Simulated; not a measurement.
**Mo2W3: what a guessed cell relaxes into**

The task: take a trial cell of Mo2W3 to zero force and stress.

Method: DFT PBE, scalar-relativistic, plane waves, PAW.

## 1. Starting point

The structure is tetragonal, space group I4/mmm (No. 139). Conventional cell: a = 2.919 Å, b = 2.919 Å, c = 20.643 Å, α = 90.00°, β = 90.00°, γ = 90.00°. Around Mo (site symmetry 4mm) lie 8 Mo at 2.92 Å and 4 W at 2.92 Å. W (site symmetry 4mm) is surrounded by 8 W at 2.92 Å and 4 Mo at 2.92 Å. W (site symmetry 4/mmm) is surrounded by 12 W at 2.92 Å.

Structure file:

```cif
data_structure
_symmetry_space_group_name_H-M 'I4/mmm'
_symmetry_Int_Tables_number 139
_cell_length_a 2.9193
_cell_length_b 2.9193
_cell_length_c 20.6429
_cell_angle_alpha 90.000
_cell_angle_beta 90.000
_cell_angle_gamma 90.000
_cell_volume 175.93
loop_
_atom_site_label
_atom_site_type_symbol
_atom_site_symmetry_multiplicity
_atom_site_Wyckoff_symbol
_atom_site_fract_x
_atom_site_fract_y
_atom_site_fract_z
_atom_site_occupancy
Mo1 Mo 4 e 0.50000 0.50000 0.20000 1
W1 W 4 e 0.50000 0.50000 0.40000 1
W2 W 2 b 0.50000 0.50000 0.00000 1
```


## 2. Probe: one point on a coarse mesh

Contents of input.yaml:

```yaml
crystal:
  lattice:
    - [-1.45967206, 1.45967206, 10.32144012]
    - [1.45967206, -1.45967206, 10.32144012]
    - [1.45967206, 1.45967206, -10.32144012]
  atoms:
    - { symbol: Mo, position: [0.7, 0.7, 0.0] }
    - { symbol: Mo, position: [0.3, 0.3, 0.0] }
    - { symbol: W, position: [0.9, 0.9, 0.0] }
    - { symbol: W, position: [0.5, 0.5, 0.0] }
    - { symbol: W, position: [0.1, 0.1, 0.0] }
basis:
  ecutwfc: 420
kpoints:
  mp_grid: { grid: [8, 8, 8] }
hamiltonian:
  xc: pbe
scf:
  occupations: { method: gaussian, width: 0.1 }
  lower_state_search: "off"
output:
  forces: true
  stress: true
  eigenvalues: true
```

Command:

```sh
dft run input.yaml --threads 4 --pin off --max-ram 8192MiB --backend cpu --events-out ev --progress --plain --runs-dir out
```

The log of the run, shortened:

```text
Warning: RAYON_NUM_THREADS=4 ignored (pool sized by the plan → 4); use --threads N
[...]
Pseudopotentials: kind: paw
Pseudopotential: Mo, paw, valence charge 14, recommended cutoff 420 eV (normal), Mo.paw
Pseudopotential: W, paw, valence charge 14, recommended cutoff 420 eV (normal), W.paw
Functional definition: PBE
[...]
Crystal: 5 atoms, lattice volume = 87.965 Å³
Basis set: ecut = 420 eV, 1695 PW (Γ), FFT grids on a1+a3, a2+a3, a3, exchange–correlation on 40×40×144 points (8 copies of the dense FFT grid, shifted against one another)
Bands: 42, of which v1, the nominal top of the filled ones, is band 35 counted from 1 (34 counted from 0)
Symmetry: 16 space group operations
[...]
SCF converged after 6 iterations
Free energy (F): -41063.842347 eV
[...]
E sigma→0 (E₀):  -41063.821930 eV
Entropy (-TS):   -0.040834 eV (-8.167 meV/atom)
Fermi energy:    18.950835 eV
[...]
--- Forces (eV/Å), atoms counted from 1 ---
  atom   1  Mo    -0.00000000     0.00000000    -0.00666984
  atom   2  Mo    -0.00000000     0.00000000     0.00666984
  atom   3  W      0.00000000     0.00000000    -0.10865474
  atom   4  W      0.00000000     0.00000000    -0.00000000
  atom   5  W     -0.00000000     0.00000000     0.10865474
[...]
--- Stress (GPa, compression-positive) ---
      -17.541465       0.000000       0.000000
        0.000000     -17.541465      -0.000000
        0.000000       0.000000     -17.057715
  P = ⅓ Tr σ = -17.3802 GPa (-173.802 kbar)
--- Band table (eV; the first three rows and the last of 59) ---
[...]
```

It took 2.4 s on 4 threads of Arm Neoverse V2, shared host; peak memory 0.48 GiB.

Read-out: pressure -17.4 GPa, largest force 0.11 eV/Å, gap on this mesh none (metal). A guess like this is first relaxed loosely on the coarse mesh.

(Part 1 of 4 ends here.)
